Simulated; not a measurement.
# SnTeS: the cost of one run

Computed with an electronic-structure code (DFT PBE+D3(BJ), scalar-relativistic, plane waves, PAW, unless a step's input says otherwise).

4 further runs of the same task are left out: 4 set aside as unsound or not needed.

## (1) The structure to begin with

Symmetry: P3m1, No. 156, trigonal system. The conventional cell has a = 3.590 Å, b = 3.590 Å, c = 32.000 Å, α = 90.00°, β = 90.00°, γ = 120.00°. Sn (site symmetry 3m) has 3 S at 2.59 Å and 3 Te at 3.25 Å as nearest neighbours. S (site symmetry 3m) has 3 Sn at 2.59 Å as nearest neighbours. Te (site symmetry 3m) has 3 Sn at 3.25 Å as nearest neighbours.

Structure file:

```cif
data_structure
_symmetry_space_group_name_H-M 'P 1'
_symmetry_Int_Tables_number 1
_cell_length_a 3.5899
_cell_length_b 3.5899
_cell_length_c 32.0000
_cell_angle_alpha 90.000
_cell_angle_beta 90.000
_cell_angle_gamma 120.000
_cell_volume 357.14
loop_
_atom_site_label
_atom_site_type_symbol
_atom_site_fract_x
_atom_site_fract_y
_atom_site_fract_z
_atom_site_occupancy
Sn1 Sn 0.00000 0.00000 0.50988 1
S1 S 0.33333 0.66667 0.55828 1
Te1 Te 0.33333 0.66667 0.43184 1
```

This sheet was relaxed beforehand with the same method; its gap on the mesh is none (metal).

## (4) Setting up the map

Atoms count from 1 in the order of the input.

The upper layer of a bilayer is slid over the lower one; relaxed at each slide: the heights of all atoms; the origin of the map has Te6 above S2.

The axes are (1) slide of the upper layer along the first cell vector, from Te6 above S2: 6 values from 0.000 to 0.833, periodic; (2) slide of the upper layer along the second cell vector, from Te6 above S2: 6 values from 0.000 to 0.833, periodic.

Relaxed at each point: the heights of all atoms. Points are written as (first, second).

The two vectors of the plane (Å): (3.590, 0.000, 0.000); (-1.795, 3.109, 0.000).

(The set-up runs are not shown.)

## (5) The run at (0/6, 0/6) of the map's two axes

File input.yaml:

```yaml
crystal:
  lattice:
    - [3.5898941005, 0.0, 0.0]
    - [-1.7949470503, 3.1089394879, 0.0]
    - [0.0, 0.0, 25.5916192113]
  atoms:
    - { symbol: Sn, position: [0.0, 0.0, 0.2734163515] }
    - { symbol: S, position: [0.3333333333, 0.6666666667, 0.3339300079] }
    - { symbol: Te, position: [0.3333333333, 0.6666666667, 0.1758388152] }
    - { symbol: Sn, position: [0.0, 0.0, 0.5735853069] }
    - { symbol: S, position: [0.3333333333, 0.6666666667, 0.6340989633] }
    - { symbol: Te, position: [0.3333333333, 0.6666666667, 0.4760077706] }
basis:
  ecutwfc: 420
kpoints:
  mp_grid: { grid: [9, 9, 1] }
hamiltonian:
  xc: pbe
  dispersion: d3bj
scf:
  occupations: { method: gaussian, width: 0.1 }
output:
  forces: true
  eigenvalues: true
relax:
  adjacent_minimum: "off"
  f_tol: 0.003
  max_steps: 20
  constraints: [{ site: 2 }, { sites: [0, 1, 3, 4, 5], fix: xy }]
efield:
  axis: 3
  dipole_correction: true
  ramp_width: 0.04
```

Launch:

```bash
$ dft run input.yaml --threads 1 --pin off --max-ram 3072MiB --backend cpu --events-out ev --progress --plain --runs-dir out
```

Q: Estimate wall time and peak memory on 1 thread of Intel Xeon 6975P-C (Granite Rapids), shared host.

About 45 s, with a peak of 0.54 GiB.
